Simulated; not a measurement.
# SrB2: from a guess to a relaxed structure, part 2 of 2

Aim: relax a trial structure of SrB2 and see where it ends.

DFT PBE, scalar-relativistic, plane waves, PAW. Earlier steps stand in the parts before.

## (4) Final relaxation

The end of the coarse run is made exact in the group found at a tolerance of 0.06 Å and reduced to its primitive cell.

The input, input.yaml:

```yaml
crystal:
  lattice:
    - [0.0, 2.9005399813, 2.9005399813]
    - [2.9005399813, 0.0, 2.9005399813]
    - [2.9005399813, 2.9005399813, 0.0]
  atoms:
    - { symbol: Sr, position: [0.25, 0.25, 0.25] }
    - { symbol: B, position: [0.75, 0.75, 0.75] }
    - { symbol: B, position: [0.5, 0.5, 0.5] }
basis:
  ecutwfc: 420
kpoints:
  mp_grid: { grid: [8, 8, 8] }
hamiltonian:
  xc: pbe
scf:
  occupations: { method: gaussian, width: 0.02 }
output:
  forces: true
  stress: true
  eigenvalues: true
  write_density: true
  write_potential: true
  elf: true
  volumetric_format: npy
relax:
  adjacent_minimum: "off"
  f_tol: 0.01
  max_steps: 80
  cell: { stress_tol: 0.05 }
```

The run is started by

```
> dft run input.yaml --threads 1 --pin off --max-ram 2560MiB --backend cpu --events-out ev --progress --plain --runs-dir out
```

The log of the run, cut to the lines that bear on the results:

```text
Warning: RAYON_NUM_THREADS=1 ignored (pool sized by the plan → 1); use --threads N
[...]
Pseudopotentials: kind: paw
Pseudopotential: Sr, paw, valence charge 10, recommended cutoff 420 eV (normal), Sr.paw
Pseudopotential: B, paw, valence charge 3, recommended cutoff 420 eV (normal), B.paw
Functional definition: PBE
[...]
Crystal: 3 atoms, lattice volume = 48.805 Å³
Basis set: ecut = 420 eV, 941 PW (Γ), exchange–correlation on 60×60×60 points (8 copies of the dense FFT grid, shifted against one another)
Bands: 12, of which v1, the nominal top of the filled ones, is band 8 counted from 1 (7 counted from 0)
Symmetry: 24 space group operations
Space group: F-43m (ITA 216), of the structure as read, at distance tolerance 3.7e-5 Å
k-points: 29 of 512 (time reversal used)
[...]
--- Stress (GPa, compression-positive) ---
        0.043705       0.000000      -0.000000
        0.000000       0.043705       0.000000
        0.000000       0.000000       0.043705
  P = ⅓ Tr σ = 0.0437 GPa (0.437 kbar)
--- Band table (eV; the first three rows and the last of 29) ---
  k-point 0: bands = ["-25.5922", "-7.6820", "-7.6820", "-7.6820", "-0.6864", "7.2110", "7.2110", "7.2110", "8.1505", "9.9158", "9.9158", "9.9158"]
[...]
--- Relaxed structure (2 steps of the walk, 2 accepted, 1 SCFs on fresh bases) ---
  F+E_penalty+E_count = -3852.52994304 eV   max|allowed force component| = 1.789e-16 eV/Å   (the final SCF, on the basis selected at the relaxed cell)
  cell:  # Å, volume = 48.7173 Å³
    - [2.0381488131582357e-33, 2.898796689994828, 2.898796689994828]
    - [2.898796689994828, 8.560225015264592e-33, 2.898796689994828]
    - [2.898796689994828, 2.898796689994828, 9.783114303159532e-33]
  atoms:
    - { symbol: Sr, position: [0.25, 0.25, 0.25] }
    - { symbol: B, position: [0.7500000000000001, 0.7500000000000001, 0.7500000000000001] }
    - { symbol: B, position: [0.5, 0.5, 0.5] }
```

Wall time 5 s (1 thread of Intel Xeon Platinum 8488C (Sapphire Rapids), shared host); peak memory 0.39 GiB.

The steps of the relaxation:

```csv
step,E - E(step 1) (eV/cell),largest force component (eV/Å),pressure (GPa),volume (Å³)
1,0.0000,0.0000,-0.08,48.81
2,0.0000,0.0000,0.04,48.72
3,0.0000,0.0000,0.04,48.72
```

Step 1 is the start. Step 3 repeats the geometry before it on a plane-wave basis chosen anew for that cell, so its energy need not be comparable with the rows above.

Lengths and angles in the start's conventional setting:

|  | before | after | change |
| --- | --- | --- | --- |
| a (Å) | 5.801 | 5.798 | -0.1 % |
| b (Å) | 5.801 | 5.798 | -0.1 % |
| c (Å) | 5.801 | 5.798 | -0.1 % |
| volume (Å³/atom) | 16.27 | 16.24 | -0.2 % |
| shortest distance (Å) | 2.512 | 2.510 | -0.1 % |
| space group (0.01 Å) | F-43m | F-43m | same |

The run keeps the 24 symmetry operations of the start, so it could not have lowered the symmetry.

Axes a, b and c in the maps are those of this run's conventional cell (a, b, c = 5.798, 5.798, 5.798 Å).

Density in a lattice plane of the grid's cell (edges 5.80 and 5.80 Å, at 0.250 of the third edge), which holds Sr and B.

Ten even steps from ' ' (0.11 e/Å³) to '@' (2.70 e/Å³):
```
                                                
        ..::--::..                              
      ::++##%%##++::            ..........      
    ..++@@@@@@@@@@++..        ..............    
    ::**@@%%++%%@@**::        ......  ......    
    ..++@@@@@@@@@@++..        ..............    
      ::++##%%##++::            ..........      
        ..::--::..                              
                                                
                                                
                                                
                                ..::--::..      
        ..........            ::++##%%##++::    
      ..............        ..++@@@@@@@@@@++..  
      ......  ......        ::**@@%%++%%@@**::  
      ..............        ..++@@@@@@@@@@++..  
        ..........            ::++##%%##++::    
                                ..::--::..      
                                                
                                                
```
Columns run along the first of these edges and rows up along the second, over one cell in 24 and 20 even steps from the bottom left corner. Atoms in the plane (fractional): Sr at (0.25, 0.75), Sr at (0.75, 0.25), B at (0.25, 0.25), B at (0.75, 0.75).

ELF in the same plane.

Ten even steps from '0' (0.01) to '9' (0.84):
```
321112321112345554445554
211379997411247888888874
114899999841147887678874
116996469961147863136874
127983038972147851015874
116996469961147863136874
114899999841147887678874
211479997311247888888874
321112321112345554445554
432111111123432111111123
345554445554321112321112
247888888874211379997411
147887678874114899999841
147863136874116996469961
147851015874127983038972
147863136874116996469961
147887678874114899999841
247888888874211479997311
345554445554321112321112
432111111123432111111123
```
Columns run along the first of these edges and rows up along the second, over one cell in 24 and 20 even steps from the bottom left corner. Atoms in the plane (fractional): Sr at (0.25, 0.75), Sr at (0.75, 0.25), B at (0.25, 0.25), B at (0.75, 0.75).

Both are smooth fields of the valence electrons: close to the nuclei they are not physical.

Outside the cores ELF peaks at 0.88 on the B–B line, 1.0 Å from B.

## (5) Changing settings: mp_grid.grid [12, 12, 12], occupations.method cold, occupations.width 0.15

Changes to input.yaml since step 4:

```diff
@@ -12,3 +12,3 @@
 kpoints:
-  mp_grid: { grid: [8, 8, 8] }
+  mp_grid: { grid: [12, 12, 12] }
 hamiltonian:
@@ -16,11 +16,7 @@
 scf:
-  occupations: { method: gaussian, width: 0.02 }
+  occupations: { method: cold, width: 0.15 }
 output:
   forces: true
+  eigenvalues: true
   stress: true
-  eigenvalues: true
-  write_density: true
-  write_potential: true
-  elf: true
-  volumetric_format: npy
 relax:
```

The run is started by

```
> dft run input.yaml --threads 1 --pin off --max-ram 2560MiB --backend cpu --events-out ev --progress --plain --runs-dir out
```

The log of the run, cut to the lines that bear on the results:

```text
Warning: RAYON_NUM_THREADS=1 ignored (pool sized by the plan → 1); use --threads N
[...]
[... 4 set-up lines as earlier in the session ...]
[...]
Crystal: 3 atoms, lattice volume = 48.805 Å³
Basis set: ecut = 420 eV, 941 PW (Γ), exchange–correlation on 60×60×60 points (8 copies of the dense FFT grid, shifted against one another)
Bands: 12, of which v1, the nominal top of the filled ones, is band 8 counted from 1 (7 counted from 0)
[... 2 set-up lines as earlier in the session ...]
k-points: 72 of 1728 (time reversal used)
[...]
--- Stress (GPa, compression-positive) ---
        0.037321      -0.000000      -0.000000
       -0.000000       0.037321       0.000000
       -0.000000       0.000000       0.037321
  P = ⅓ Tr σ = 0.0373 GPa (0.373 kbar)
--- Band table (eV; the first three rows and the last of 72) ---
  k-point 0: bands = ["-25.5957", "-7.6854", "-7.6854", "-7.6854", "-0.6888", "7.2081", "7.2081", "7.2081", "8.1455", "9.9127", "9.9127", "9.9127"]
[...]
--- Relaxed structure (2 steps of the walk, 2 accepted, 1 SCFs on fresh bases) ---
  F+E_penalty+E_count = -3852.53106588 eV   max|allowed force component| = 1.604e-16 eV/Å   (the final SCF, on the basis selected at the relaxed cell)
  beside F it holds: electron-count term
  cell:  # Å, volume = 48.7296 Å³
    - [1.2738430082238982e-35, 2.8990409181284367, 2.8990409181284367]
    - [2.8990409181284367, 8.980593207978477e-33, 2.8990409181284367]
    - [2.8990409181284367, 2.8990409181284367, 1.0700281269080739e-32]
  atoms:
    - { symbol: Sr, position: [0.25, 0.25, 0.25] }
    - { symbol: B, position: [0.75, 0.75, 0.75] }
    - { symbol: B, position: [0.5, 0.5, 0.5] }
```

It took 11 s on 1 thread of Intel Xeon Platinum 8488C (Sapphire Rapids), shared host; peak memory 0.39 GiB.

| run | ending | energy change | pressure (GPa) | gap (eV) | force (eV/Å) | cycles | time |
| --- | --- | --- | --- | --- | --- | --- | --- |
| step 4 | converged | 0 | 0.0 | 0.87 | 0.00 | - | 5 s |
| variant | converged | -0.4 meV/atom (σ→0) | 0.0 | 0.84 | 0.00 | 18 | 11 s |

Changing the k-point mesh and smearing moves the energy by -0.4 meV/atom (σ→0 values), and the gap on the mesh goes from 0.87 to 0.84 eV. A gap read on a mesh depends on which points the mesh holds, and a coarse mesh shifts the density too.

## (6) Outcome

This closing draws on all 2 parts. Changes of volume or cell count from the first structure of part 1.

```
                              quantity                                                                      value
symmetry at the end (tolerance 0.02 Å)                                                space group F-43m (No. 216)
                     conventional cell  a = 5.798 Å, b = 5.798 Å, c = 5.798 Å, α = 90.00°, β = 90.00°, γ = 90.00°
                                volume                                                              16.24 Å³/atom
              energy over the elements                                                              +1.17 eV/atom
                       gap on the mesh                                                                    0.87 eV
```

**Reading.** The space group F-43m (No. 216) is kept, and the volume per atom grows by 6.0 % from the first guess. With a positive formation energy it can't be a ground state. No finished test with a distortion of lower symmetry is shown, so the end may be a saddle point.
